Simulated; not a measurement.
# LiInC3: what a guessed cell relaxes into, part 2 of 4

The task: take a trial cell of LiInC3 to zero force and stress.

DFT PBE, scalar-relativistic, plane waves, PAW. Earlier steps stand in the parts before.

**3. A loose first relaxation**

File input.yaml:

```yaml
crystal:
  lattice:
    - [2.83774387, -2.87436011, 0.0]
    - [2.83774387, 2.87436011, 0.0]
    - [0.0, 0.0, 4.03234282]
  atoms:
    - { symbol: Li, position: [0.0, 0.0, 0.5] }
    - { symbol: In, position: [0.5, 0.5, 0.0] }
    - { symbol: C, position: [0.5, 0.5, 0.5] }
    - { symbol: C, position: [0.5, 0.0, 0.0] }
    - { symbol: C, position: [0.0, 0.5, 0.0] }
basis:
  ecutwfc: 420
kpoints:
  mp_grid: { grid: [4, 4, 4] }
hamiltonian:
  xc: pbe
scf:
  occupations: { method: gaussian, width: 0.1 }
  lower_state_search: "off"
output:
  forces: true
  stress: true
  eigenvalues: true
relax:
  adjacent_minimum: "off"
  f_tol: 0.04
  max_steps: 70
  cell: { stress_tol: 0.4 }
```

Command:

```
dft run input.yaml --threads 1 --pin off --max-ram 2048MiB --backend cpu --events-out ev --progress --plain --runs-dir out
```

The program printed:

```text
Warning: RAYON_NUM_THREADS=1 ignored (pool sized by the plan → 1); use --threads N
Engine: dft, aarch64-unknown-linux-gnu
Pseudopotentials: kind: paw
Pseudopotential: Li, paw, valence charge 3, recommended cutoff 420 eV (normal), Li.paw
Pseudopotential: In, paw, valence charge 13, recommended cutoff 420 eV (normal), In.paw
Pseudopotential: C, paw, valence charge 4, recommended cutoff 420 eV (normal), C.paw
Functional definition: PBE
  parameter kappa = 0.804
  parameter beta = 0.06672455060314922
  exchange = pbe_x(kappa = kappa, mu = beta*pi^2/3)
  correlation = pbe_c(beta = beta)
Crystal: 5 atoms, lattice volume = 65.781 Å³
Basis set: ecut = 420 eV, 1317 PW (Γ), exchange–correlation on 54×54×54 points (8 copies of the dense FFT grid, shifted against one another)
Bands: 19, of which v1, the nominal top of the filled ones, is band 14 counted from 1 (13 counted from 0)
Symmetry: 8 space group operations
Space group: Cmmm (ITA 65), of the structure as read, at distance tolerance 4.0e-5 Å
k-points: 21 of 64
Non-local potential: Li, projectors of the file, l = 0: 3, l = 1: 2, l = 2: 1
Non-local potential: In, projectors of the file, l = 0: 2, l = 1: 2, l = 2: 2, l = 3: 2
Non-local potential: C, projectors of the file, l = 0: 2, l = 1: 2, l = 2: 1
PAW form: soft (Blöchl's): semilocal exchange-correlation on the pseudo side does not see the compensation charge
PAW one-centre angular grid: Li, 110 points (default); XC on 64 Gauss nodes
PAW one-centre angular grid: In, 590 points (default); XC on 64 Gauss nodes
PAW one-centre angular grid: C, 110 points (default); XC on 64 Gauss nodes
Initial density: superposition of atomic densities (neutral atoms: chi_scale 0, normalization atom), corrected by the library's trained network
Initial wavefunctions: pseudopotential atomic-orbital guess
Functional: x = pbe(κ = 0.804, μ = 0.2195149727645171), c = pbe(β = 0.06672455060314922)
SCF iter   1: F=—  HF=-6539.518484 eV  |F-HF|=—  |Δ(HF+E_count)|=         —  Δρ=3.94e-3  dr2=5.92e-3  ethr=1.77e-3  ⟨swp⟩=6.1  Hψ=2102  notcnv=0
preconditioner: auto → Kerker (q_TF=auto, 2.366 Å⁻¹)  [metal: Δε(μ)=0.016 eV  Ē_g=10.965 eV  σ=0.100 eV  W_gap=0.09  n_scr=18 (ndim 8)  ℏωp=23.3 eV  f_vac=0.000  D(μ)=4.24/eV (n_scr^D=32)]
SCF iter   2: F=—  HF=-6539.518353 eV  |F-HF|=—  |Δ(HF+E_count)|=   1.31e-4  Δρ=1.99e-3  dr2=1.93e-3  ethr=2.12e-5  ⟨swp⟩=2.0  Hψ=759  notcnv=0
SCF iter   3: F=—  HF=-6539.518651 eV  |F-HF|=—  |Δ(HF+E_count)|=   2.98e-4  Δρ=3.99e-4  dr2=2.64e-4  ethr=6.90e-6  ⟨swp⟩=2.9  Hψ=679  notcnv=0
SCF iter   4: F=—  HF=-6539.518636 eV  |F-HF|=—  |Δ(HF+E_count)|=   1.48e-5  Δρ=1.70e-4  dr2=4.83e-5  ethr=9.42e-7  ⟨swp⟩=2.1  Hψ=516  notcnv=0
SCF iter   5: F=—  HF=-6539.518583 eV  |F-HF|=—  |Δ(HF+E_count)|=   5.32e-5  Δρ=4.24e-5  dr2=1.39e-6  ethr=1.72e-7  ⟨swp⟩=2.7  Hψ=657  notcnv=0
SCF iter   6: F=-6539.518583 eV  HF=-6539.518583 eV  |F-HF|=2.57e-8  |Δ(HF+E_count)|=   2.54e-7  Δρ=1.00e-5  dr2=5.39e-8  ethr=3.57e-10  ⟨swp⟩=4.3  Hψ=1681  notcnv=0
SCF 1 converged in 6 iterations: F = -6539.518583 eV  dr2 = 5.39e-8
relax step   1: F+E_penalty+E_count = -6539.51858329 eV  Δ(F+E_penalty+E_count) = +0.000e0 eV  max|allowed force component| = 2.083e-29 eV/Å  Δτ_max = 0.0000 Å  P = +29.032 GPa  Ω = 65.781 Å³  (6 SCF iters, dr2 threshold 1.00e-7 eV, accepted)
Crystal: 5 atoms, lattice volume = 75.200 Å³
Basis set: ecut = 420 eV, 1449 PW (Γ), exchange–correlation on 54×54×54 points (8 copies of the dense FFT grid, shifted against one another)
Initial density: handed on by an earlier stage of this run
Initial wavefunctions: those handed on with the density
iter 1 solved again at ethr=3.66e-4 eV; its pass at ethr=3.10e-3 eV (dr2=1.03e-1 eV) is discarded
SCF iter   1: F=—  HF=-6540.640979 eV  |F-HF|=—  |Δ(HF+E_count)|=         —  Δρ=1.07e-2  dr2=1.04e-1  ethr=3.66e-4  ⟨swp⟩=1.0  Hψ=2703  notcnv=0
preconditioner: auto → Kerker (q_TF=auto, 2.314 Å⁻¹)  [metal: Δε(μ)=0.080 eV  Ē_g=10.581 eV  σ=0.100 eV  W_gap=0.39  n_scr=18 (ndim 8)  ℏωp=21.8 eV  f_vac=0.000  D(μ)=5.33/eV (n_scr^D=56)]
SCF iter   2: F=—  HF=-6540.612723 eV  |F-HF|=—  |Δ(HF+E_count)|=   2.83e-2  Δρ=4.86e-3  dr2=2.28e-2  ethr=3.66e-4  ⟨swp⟩=2.3  Hψ=600  notcnv=0
SCF iter   3: F=—  HF=-6540.604778 eV  |F-HF|=—  |Δ(HF+E_count)|=   7.95e-3  Δρ=7.64e-4  dr2=3.27e-4  ethr=8.14e-5  ⟨swp⟩=2.0  Hψ=604  notcnv=0
SCF iter   4: F=—  HF=-6540.604824 eV  |F-HF|=—  |Δ(HF+E_count)|=   4.64e-5  Δρ=1.78e-4  dr2=1.48e-5  ethr=1.17e-6  ⟨swp⟩=2.4  Hψ=676  notcnv=0
SCF iter   5: F=—  HF=-6540.604829 eV  |F-HF|=—  |Δ(HF+E_count)|=   4.24e-6  Δρ=4.28e-5  dr2=2.67e-6  ethr=5.29e-8  ⟨swp⟩=2.6  Hψ=692  notcnv=0
SCF iter   6: F=—  HF=-6540.604830 eV  |F-HF|=—  |Δ(HF+E_count)|=   1.21e-6  Δρ=1.70e-5  dr2=6.26e-7  ethr=1.79e-9  ⟨swp⟩=5.7  Hψ=1709  notcnv=0
SCF iter   7: F=-6540.604830 eV  HF=-6540.604830 eV  |F-HF|=3.02e-9  |Δ(HF+E_count)|=   1.09e-7  Δρ=4.85e-6  dr2=2.69e-8  ethr=1.79e-9  ⟨swp⟩=5.0  Hψ=1464  notcnv=0
SCF 2 converged in 7 iterations: F = -6540.604830 eV  dr2 = 2.69e-8
relax step   2: F+E_penalty+E_count = -6540.60482974 eV  Δ(F+E_penalty+E_count) = -1.086e0 eV  max|allowed force component| = 3.479e-29 eV/Å  Δτ_max = 0.0000 Å  P = +10.221 GPa  Ω = 75.200 Å³  energy of the carried Pulay correction = -1.535e-2 eV  (7 SCF iters, dr2 threshold 5.00e-7 eV, accepted)
Crystal: 5 atoms, lattice volume = 81.522 Å³
Basis set: ecut = 420 eV, 1599 PW (Γ), exchange–correlation on 54×54×54 points (8 copies of the dense FFT grid, shifted against one another)
iter 1 solved again at ethr=1.03e-4 eV; its pass at ethr=3.10e-3 eV (dr2=2.89e-2 eV) is discarded
SCF iter   1: F=—  HF=-6540.861444 eV  |F-HF|=—  |Δ(HF+E_count)|=         —  Δρ=5.58e-3  dr2=2.86e-2  ethr=1.03e-4  ⟨swp⟩=1.1  Hψ=2478  notcnv=0
preconditioner: auto → Kerker (q_TF=auto, 2.283 Å⁻¹)  [metal: Δε(μ)=0.008 eV  Ē_g=10.163 eV  σ=0.100 eV  W_gap=0.04  n_scr=18 (ndim 8)  ℏωp=21.0 eV  f_vac=0.000  D(μ)=6.06/eV (n_scr^D=80)]
SCF iter   2: F=—  HF=-6540.854747 eV  |F-HF|=—  |Δ(HF+E_count)|=   6.70e-3  Δρ=2.56e-3  dr2=6.16e-3  ethr=1.02e-4  ⟨swp⟩=2.1  Hψ=573  notcnv=0
SCF iter   3: F=—  HF=-6540.853024 eV  |F-HF|=—  |Δ(HF+E_count)|=   1.72e-3  Δρ=4.00e-4  dr2=9.07e-5  ethr=2.20e-5  ⟨swp⟩=2.0  Hψ=571  notcnv=0
SCF iter   4: F=—  HF=-6540.853079 eV  |F-HF|=—  |Δ(HF+E_count)|=   5.54e-5  Δρ=1.08e-4  dr2=7.56e-6  ethr=3.24e-7  ⟨swp⟩=2.0  Hψ=665  notcnv=0
SCF iter   5: F=—  HF=-6540.853080 eV  |F-HF|=—  |Δ(HF+E_count)|=   9.46e-7  Δρ=3.73e-5  dr2=1.68e-6  ethr=2.70e-8  ⟨swp⟩=2.4  Hψ=615  notcnv=0
SCF iter   6: F=-6540.853081 eV  HF=-6540.853081 eV  |F-HF|=9.53e-8  |Δ(HF+E_count)|=   9.06e-7  Δρ=1.27e-5  dr2=2.53e-7  ethr=1.79e-9  ⟨swp⟩=5.6  Hψ=1866  notcnv=0
SCF 3 converged in 6 iterations: F = -6540.853081 eV  dr2 = 2.53e-7
relax step   3: F+E_penalty+E_count = -6540.85308090 eV  Δ(F+E_penalty+E_count) = -2.483e-1 eV  max|allowed force component| = 3.907e-29 eV/Å  Δτ_max = 0.0000 Å  P = +2.443 GPa  Ω = 81.522 Å³  energy of the carried Pulay correction = -2.460e-2 eV  (6 SCF iters, dr2 threshold 5.00e-7 eV, accepted)
[... from here on, the SCF cycles and remarks between the steps are left out ...]
relax step   4: F+E_penalty+E_count = -6540.93749012 eV  Δ(F+E_penalty+E_count) = -8.441e-2 eV  max|allowed force component| = 6.836e-29 eV/Å  Δτ_max = 0.0000 Å  P = -0.837 GPa  Ω = 84.408 Å³  energy of the carried Pulay correction = -2.865e-2 eV  (6 SCF iters, dr2 threshold 5.00e-7 eV, accepted)
relax step   5: F+E_penalty+E_count = -6541.07260833 eV  Δ(F+E_penalty+E_count) = -1.351e-1 eV  max|allowed force component| = 8.370e-29 eV/Å  Δτ_max = 0.0000 Å  P = -2.522 GPa  Ω = 84.766 Å³  energy of the carried Pulay correction = -2.927e-2 eV  (6 SCF iters, dr2 threshold 5.00e-7 eV, accepted)
relax step   6: F+E_penalty+E_count = -6541.25936023 eV  Δ(F+E_penalty+E_count) = -1.868e-1 eV  max|allowed force component| = 9.792e-30 eV/Å  Δτ_max = 0.0000 Å  P = -3.490 GPa  Ω = 83.792 Å³  energy of the carried Pulay correction = -2.810e-2 eV  (7 SCF iters, dr2 threshold 5.00e-7 eV, accepted)
relax step   7: F+E_penalty+E_count = -6541.52252074 eV  Δ(F+E_penalty+E_count) = -2.632e-1 eV  max|allowed force component| = 3.116e-30 eV/Å  Δτ_max = 0.0000 Å  P = -4.307 GPa  Ω = 81.843 Å³  energy of the carried Pulay correction = -2.555e-2 eV  (7 SCF iters, dr2 threshold 5.00e-7 eV, accepted)
relax step   8: F+E_penalty+E_count = -6541.87422235 eV  Δ(F+E_penalty+E_count) = -3.517e-1 eV  max|allowed force component| = 1.091e-29 eV/Å  Δτ_max = 0.0000 Å  P = -4.943 GPa  Ω = 79.185 Å³  energy of the carried Pulay correction = -2.190e-2 eV  (7 SCF iters, dr2 threshold 5.00e-7 eV, accepted)
relax step   9: F+E_penalty+E_count = -6542.24365071 eV  Δ(F+E_penalty+E_count) = -3.694e-1 eV  max|allowed force component| = 1.012e-29 eV/Å  Δτ_max = 0.0000 Å  P = -4.834 GPa  Ω = 76.086 Å³  energy of the carried Pulay correction = -1.744e-2 eV  (7 SCF iters, dr2 threshold 5.00e-7 eV, accepted)
relax step  10: F+E_penalty+E_count = -6542.54863365 eV  Δ(F+E_penalty+E_count) = -3.050e-1 eV  max|allowed force component| = 1.329e-29 eV/Å  Δτ_max = 0.0000 Å  P = -1.502 GPa  Ω = 71.737 Å³  energy of the carried Pulay correction = -1.075e-2 eV  (7 SCF iters, dr2 threshold 5.00e-7 eV, accepted)
relax step  11: F+E_penalty+E_count = -6542.67907590 eV  Δ(F+E_penalty+E_count) = -1.304e-1 eV  max|allowed force component| = 1.069e-29 eV/Å  Δτ_max = 0.0000 Å  P = +1.226 GPa  Ω = 68.487 Å³  energy of the carried Pulay correction = -5.504e-3 eV  (7 SCF iters, dr2 threshold 5.00e-7 eV, accepted)
relax step  12: F+E_penalty+E_count = -6542.68047182 eV  Δ(F+E_penalty+E_count) = -1.396e-3 eV  max|allowed force component| = 9.900e-30 eV/Å  Δτ_max = 0.0000 Å  P = -0.069 GPa  Ω = 69.230 Å³  energy of the carried Pulay correction = -6.746e-3 eV  (6 SCF iters, dr2 threshold 5.00e-7 eV, accepted)
relax step  13: F+E_penalty+E_count = -6542.68102293 eV  Δ(F+E_penalty+E_count) = -5.511e-4 eV  max|allowed force component| = 1.010e-29 eV/Å  Δτ_max = 0.0000 Å  P = -0.015 GPa  Ω = 69.120 Å³  energy of the carried Pulay correction = -6.571e-3 eV  (6 SCF iters, dr2 threshold 5.00e-7 eV, accepted)
relax step  14: F+E_penalty+E_count = -6543.13638842 eV  Δ(F+E_penalty+E_count) = -4.554e-1 eV  max|allowed force component| = 8.109e-29 eV/Å  Δτ_max = 0.0000 Å  P = +5.584 GPa  Ω = 69.120 Å³  stress off target by 1.35e1 GPa  SCF on the basis re-selected at this cell (its energy is not comparable with the rows above)  (7 SCF iters)
relax step  15: F+E_penalty+E_count = -6543.30492097 eV  Δ(F+E_penalty+E_count) = -1.685e-1 eV  max|allowed force component| = 4.077e-29 eV/Å  Δτ_max = 0.0000 Å  P = +2.994 GPa  Ω = 70.748 Å³  energy of the carried Pulay correction = -2.803e-3 eV  (6 SCF iters, dr2 threshold 5.00e-7 eV, accepted)
relax step  16: F+E_penalty+E_count = -6543.40351121 eV  Δ(F+E_penalty+E_count) = -9.859e-2 eV  max|allowed force component| = 7.232e-29 eV/Å  Δτ_max = 0.0000 Å  P = +1.425 GPa  Ω = 71.746 Å³  energy of the carried Pulay correction = -4.835e-3 eV  (5 SCF iters, dr2 threshold 5.00e-7 eV, accepted)
relax step  17: F+E_penalty+E_count = -6543.43951455 eV  Δ(F+E_penalty+E_count) = -3.600e-2 eV  max|allowed force component| = 1.018e-29 eV/Å  Δτ_max = 0.0000 Å  P = +0.244 GPa  Ω = 72.506 Å³  energy of the carried Pulay correction = -6.549e-3 eV  (6 SCF iters, dr2 threshold 5.00e-7 eV, accepted)
relax step  18: F+E_penalty+E_count = -6543.44197365 eV  Δ(F+E_penalty+E_count) = -2.459e-3 eV  max|allowed force component| = 1.617e-30 eV/Å  Δτ_max = 0.0000 Å  P = +0.032 GPa  Ω = 72.516 Å³  energy of the carried Pulay correction = -6.647e-3 eV  (5 SCF iters, dr2 threshold 5.00e-7 eV, accepted)
relax step  19: F+E_penalty+E_count = -6543.44988205 eV  Δ(F+E_penalty+E_count) = -7.908e-3 eV  max|allowed force component| = 1.014e-29 eV/Å  Δτ_max = 0.0000 Å  P = -0.424 GPa  Ω = 72.063 Å³  energy of the carried Pulay correction = -5.926e-3 eV  (8 SCF iters, accepted)
relax step  20: F+E_penalty+E_count = -6543.70215265 eV  Δ(F+E_penalty+E_count) = -2.523e-1 eV  max|allowed force component| = 1.085e-29 eV/Å  Δτ_max = 0.0000 Å  P = -2.622 GPa  Ω = 69.936 Å³  energy of the carried Pulay correction = -2.711e-3 eV  (8 SCF iters, dr2 threshold 5.00e-7 eV, accepted)
relax step  21: F+E_penalty+E_count = -6543.86016782 eV  Δ(F+E_penalty+E_count) = -1.580e-1 eV  max|allowed force component| = 1.042e-29 eV/Å  Δτ_max = 0.0000 Å  P = +6.275 GPa  Ω = 65.201 Å³  energy of the carried Pulay correction = +2.803e-3 eV  (9 SCF iters, dr2 threshold 5.00e-7 eV, accepted)
relax step  22: F+E_penalty+E_count = -6543.96453407 eV  Δ(F+E_penalty+E_count) = -1.044e-1 eV  max|allowed force component| = 9.762e-30 eV/Å  Δτ_max = 0.0000 Å  P = +0.370 GPa  Ω = 68.681 Å³  energy of the carried Pulay correction = -1.404e-3 eV  (7 SCF iters, dr2 threshold 5.00e-7 eV, accepted)
relax step  23: F+E_penalty+E_count = -6543.98092166 eV  Δ(F+E_penalty+E_count) = -1.639e-2 eV  max|allowed force component| = 1.578e-30 eV/Å  Δτ_max = 0.0000 Å  P = +0.117 GPa  Ω = 69.389 Å³  energy of the carried Pulay correction = -2.698e-3 eV  (7 SCF iters, dr2 threshold 5.00e-7 eV, accepted)
relax step  24: F+E_penalty+E_count = -6543.98451621 eV  Δ(F+E_penalty+E_count) = -3.595e-3 eV  max|allowed force component| = 1.010e-29 eV/Å  Δτ_max = 0.0000 Å  P = -0.003 GPa  Ω = 69.220 Å³  energy of the carried Pulay correction = -2.390e-3 eV  (5 SCF iters, dr2 threshold 5.00e-7 eV, accepted)
relax step  25: F+E_penalty+E_count = -6544.09618349 eV  Δ(F+E_penalty+E_count) = -1.117e-1 eV  max|allowed force component| = 6.311e-30 eV/Å  Δτ_max = 0.0000 Å  P = +1.404 GPa  Ω = 69.220 Å³  stress off target by 4.21e0 GPa  SCF on the basis re-selected at this cell (its energy is not comparable with the rows above)  (8 SCF iters)
relax step  26: F+E_penalty+E_count = -6544.12909836 eV  Δ(F+E_penalty+E_count) = -3.291e-2 eV  max|allowed force component| = 1.041e-29 eV/Å  Δτ_max = 0.0000 Å  P = +0.668 GPa  Ω = 70.477 Å³  energy of the carried Pulay correction = -1.783e-3 eV  (7 SCF iters, dr2 threshold 5.00e-7 eV, accepted)
relax step  27: F+E_penalty+E_count = -6544.14205360 eV  Δ(F+E_penalty+E_count) = -1.296e-2 eV  max|allowed force component| = 1.027e-29 eV/Å  Δτ_max = 0.0000 Å  P = +0.206 GPa  Ω = 71.559 Å³  energy of the carried Pulay correction = -3.441e-3 eV  (7 SCF iters, dr2 threshold 5.00e-7 eV, accepted)
relax step  28: F+E_penalty+E_count = -6544.14235024 eV  Δ(F+E_penalty+E_count) = -2.966e-4 eV  max|allowed force component| = 8.023e-29 eV/Å  Δτ_max = 0.0000 Å  P = +0.012 GPa  Ω = 71.994 Å³  energy of the carried Pulay correction = -4.171e-3 eV  (6 SCF iters, dr2 threshold 5.00e-7 eV, accepted)
Basis set: ecut = 420 eV, 1387 PW (Γ), exchange–correlation on 80×80×60 points (8 copies of the dense FFT grid, shifted against one another)
iter 1 solved again at ethr=2.13e-7 eV; its pass at ethr=3.10e-3 eV (dr2=5.96e-5 eV) is discarded
SCF iter   1: F=—  HF=-6544.149225 eV  |F-HF|=—  |Δ(HF+E_count)|=         —  Δρ=2.88e-4  dr2=9.53e-6  ethr=2.13e-7  ⟨swp⟩=2.7  Hψ=2949  notcnv=0
preconditioner: auto → LDOS  [metal: Δε(μ)=0.023 eV  Ē_g=12.006 eV  σ=0.100 eV  W_gap=0.13  n_scr=12 (ndim 8)  ℏωp=22.3 eV  f_vac=0.057  D(μ)=4.71/eV (n_scr^D=44)  β→1.0]
SCF iter   2: F=—  HF=-6544.149611 eV  |F-HF|=—  |Δ(HF+E_count)|=   3.86e-4  Δρ=3.91e-5  dr2=5.62e-7  ethr=3.40e-8  ⟨swp⟩=2.0  Hψ=597  notcnv=0
SCF iter   3: F=—  HF=-6544.149614 eV  |F-HF|=—  |Δ(HF+E_count)|=   2.85e-6  Δρ=2.70e-5  dr2=7.24e-7  ethr=2.01e-9  ⟨swp⟩=2.0  Hψ=673  notcnv=0
SCF iter   4: F=—  HF=-6544.149614 eV  |F-HF|=—  |Δ(HF+E_count)|=   5.06e-8  Δρ=1.65e-5  dr2=1.96e-7  ethr=2.01e-9  ⟨swp⟩=1.0  Hψ=399  notcnv=0
SCF iter   5: F=—  HF=-6544.149614 eV  |F-HF|=—  |Δ(HF+E_count)|=   1.29e-8  Δρ=4.64e-6  dr2=1.37e-8  ethr=6.99e-10  ⟨swp⟩=2.0  Hψ=488  notcnv=0
SCF iter   6: F=-6544.149614 eV  HF=-6544.149614 eV  |F-HF|=5.66e-10  |Δ(HF+E_count)|=  5.58e-10  Δρ=1.30e-6  dr2=9.26e-10  ethr=1.14e-11  ⟨swp⟩=4.7  Hψ=1394  notcnv=0
SCF 29 converged in 6 iterations: F = -6544.149614 eV  dr2 = 9.26e-10
relax step  29: F+E_penalty+E_count = -6544.14961359 eV  Δ(F+E_penalty+E_count) = -7.263e-3 eV  max|allowed force component| = 4.015e-29 eV/Å  Δτ_max = 0.0000 Å  P = +0.052 GPa  Ω = 71.994 Å³  stress off target by 2.23e-1 GPa  SCF on the basis re-selected at this cell (its energy is not comparable with the rows above)  (6 SCF iters)
basis re-selected at this cell: Δ(F+E_penalty+E_count) = -7.263e-3 eV, ΔP = +0.040 GPa vs the last step (what re-selecting the basis moved, of the pressure what is left beyond the Pulay correction that the steps carried, after the strain that the cell walked since its last selection, with what the two solves' SCF thresholds leave and, on support functions, any second-order correction that the steps lacked; it is no measure of the basis error at this ecutwfc). The dense FFT grid was sized anew with the basis: this SCF ran on 40×40×30 points, the steps before it on 36×36×30, so part of this shift can come from that change (see relax.cell in the input reference). This SCF's stress stands 2.23e-1 GPa from its target on what of the cell is left free (relax.cell.stress_tol is 4.00e-1 GPa) and its largest allowed force component is 4.02e-29 eV/Å (relax.f_tol is 4.00e-2 eV/Å): within both
SCF converged after 6 iterations
Free energy (F): -6544.149614 eV
Harris-Foulkes:  -6544.149614 eV  (|F-HF|=5.66e-10)
Internal energy: -6544.126064 eV  (E = F + TS)
E sigma→0 (E₀):  -6544.137839 eV
Entropy (-TS):   -0.023550 eV (-4.710 meV/atom)
Fermi energy:    5.369304 eV
--- Per-component energies (eV) ---
  E_band       = -166.875377
  E_kinetic    = 514.199596
  E_local      = -1928.337128  (includes V_loc(G=0)·N_el)
  E_nonlocal   = 417.520827
  E_hartree    = 723.212062
  E_xc         = -363.606748
  E_vxc        = -283.029116  (∫ρ·V_xc dr)
  E_paw        = -4471.725017  (= ΣΔE_a)
  E_vpaw       = -333.652564  (= ΣTr[D̂ρ^β])
  E_aug_tail   = 0.000052  (compensation charges beyond the density's cutoff)
  E_ewald      = -1435.389708
  E_smearing   = -0.023550  (= −TS)
  E_closure    = -0.000000  (closes the sum)
  Σ components = -6544.149614   (vs F -6544.149614, Δ=0.00e0)
--- Forces (eV/Å), atoms counted from 1 ---
  atom   1  Li     0.00000000     0.00000000     0.00000000
  atom   2  In    -0.00000000    -0.00000000     0.00000000
  atom   3  C      0.00000000     0.00000000     0.00000000
  atom   4  C     -0.00000000     0.00000000     0.00000000
  atom   5  C      0.00000000     0.00000000     0.00000000
  max |Σ_I F_I| component: 5.17e-29 eV/Å
--- Stress (GPa, compression-positive) ---
       -0.033183       0.000000       0.000000
        0.000000       0.223199      -0.000000
        0.000000      -0.000000      -0.033361
  P = ⅓ Tr σ = 0.0522 GPa (0.522 kbar)
--- Band table (eV; the first three rows and the last of 21) ---
  k-point 0: bands = ["-38.4636", "-9.5358", "-9.3744", "-8.9156", "-8.8843", "-8.8350", "-8.3857", "-3.7470", "-1.1553", "0.3009", "1.4012", "3.1847", "4.1617", "4.2763", "4.8915", "5.1420", "9.5937", "10.7060", "11.1710"]
  k-point 1: bands = ["-38.4633", "-9.4568", "-9.3600", "-8.9152", "-8.9035", "-8.8545", "-8.3063", "-3.8009", "-1.1458", "-0.0223", "0.4686", "2.3924", "4.4114", "4.9189", "4.9633", "7.2000", "9.4791", "10.6053", "12.1508"]
  k-point 2: bands = ["-38.4631", "-9.4020", "-9.3244", "-8.9226", "-8.9148", "-8.8737", "-8.2060", "-3.8836", "-1.1369", "-0.9228", "0.6538", "2.0637", "4.6889", "4.7576", "4.9469", "9.3304", "9.9831", "10.5065", "12.2723"]
  k-point 20: bands = ["-38.4631", "-9.3288", "-9.1284", "-8.9228", "-8.9132", "-8.8797", "-8.4255", "-3.8219", "-2.5273", "-1.0350", "1.5875", "3.6154", "4.6781", "4.7731", "5.5225", "8.7693", "10.0172", "10.5687", "10.6514"]
--- Relaxed structure (26 steps of the walk, 26 accepted, 3 SCFs on fresh bases) ---
  F+E_penalty+E_count = -6544.14961359 eV   max|allowed force component| = 4.015e-29 eV/Å   (the final SCF, on the basis selected at the relaxed cell)
  cell:  # Å, volume = 71.9938 Å³
    - [1.6265332650129698, -5.159455862214148, 0.0]
    - [1.6265332650129698, 5.159455862214148, 0.0]
    - [0.0, 0.0, 4.289418045017758]
  atoms:
    - { symbol: Li, position: [-6.014296463651002e-36, 6.852740955559933e-35, 0.5] }
    - { symbol: In, position: [0.49999999999999994, 0.49999999999999994, 0.0] }
    - { symbol: C, position: [0.49999999999999994, 0.49999999999999994, 0.5] }
    - { symbol: C, position: [0.5, -2.7755575615628914e-17, 0.0] }
    - { symbol: C, position: [-2.7755575615628914e-17, 0.5, 0.0] }
```

Run time: 51 s. Hardware: 1 thread of Arm Neoverse V2, shared host; peak memory 0.37 GiB.

The steps of the relaxation:

| step | E - E(step 1) (eV/cell) | largest force component (eV/Å) | pressure (GPa) | volume (Å³) |
| --- | --- | --- | --- | --- |
| 1 | 0.0000 | 0.0000 | 29.03 | 65.78 |
| 2 | -1.0862 | 0.0000 | 10.22 | 75.20 |
| 3 | -1.3345 | 0.0000 | 2.44 | 81.52 |
| 4 | -1.4189 | 0.0000 | -0.84 | 84.41 |
| 5 | -1.5540 | 0.0000 | -2.52 | 84.77 |
| 6 | -1.7408 | 0.0000 | -3.49 | 83.79 |
| 7 | -2.0039 | 0.0000 | -4.31 | 81.84 |
| 8 | -2.3556 | 0.0000 | -4.94 | 79.18 |
| 9 | -2.7251 | 0.0000 | -4.83 | 76.09 |
| 10 | -3.0301 | 0.0000 | -1.50 | 71.74 |
| 11 | -3.1605 | 0.0000 | 1.23 | 68.49 |
| 12 | -3.1619 | 0.0000 | -0.07 | 69.23 |
| 13 | -3.1624 | 0.0000 | -0.01 | 69.12 |
| 14 | -3.6178 | 0.0000 | 5.58 | 69.12 |
| 15 | -3.7863 | 0.0000 | 2.99 | 70.75 |
| 16 | -3.8849 | 0.0000 | 1.42 | 71.75 |
| 17 | -3.9209 | 0.0000 | 0.24 | 72.51 |
| 18 | -3.9234 | 0.0000 | 0.03 | 72.52 |
| 19 | -3.9313 | 0.0000 | -0.42 | 72.06 |
| 20 | -4.1836 | 0.0000 | -2.62 | 69.94 |
| 21 | -4.3416 | 0.0000 | 6.28 | 65.20 |
| 22 | -4.4460 | 0.0000 | 0.37 | 68.68 |
| 23 | -4.4623 | 0.0000 | 0.12 | 69.39 |
| 24 | -4.4659 | 0.0000 | 0.00 | 69.22 |
| 25 | -4.5776 | 0.0000 | 1.40 | 69.22 |
| 26 | -4.6105 | 0.0000 | 0.67 | 70.48 |
| 27 | -4.6235 | 0.0000 | 0.21 | 71.56 |
| 28 | -4.6238 | 0.0000 | 0.01 | 71.99 |
| 29 | -4.6310 | 0.0000 | 0.05 | 71.99 |

Step 1 is the start. Steps 14, 25, 29 each repeat the geometry before them on a plane-wave basis chosen anew, so the energy can jump there without any move.

Lengths and angles in the start's conventional setting:

|  | before | after | change |
| --- | --- | --- | --- |
| a (Å) | 5.675 | 3.253 | -42.7 % |
| b (Å) | 5.749 | 10.319 | +79.5 % |
| c (Å) | 4.032 | 4.289 | +6.4 % |
| volume (Å³/atom) | 13.16 | 14.40 | +9.4 % |
| shortest distance (Å) | 2.016 | 1.627 | -19.3 % |
| space group (0.01 Å) | Cmmm | Cmmm | same |

The run keeps the 8 symmetry operations of the start, so it could not have lowered the symmetry.

(Part 2 of 4 ends here.)
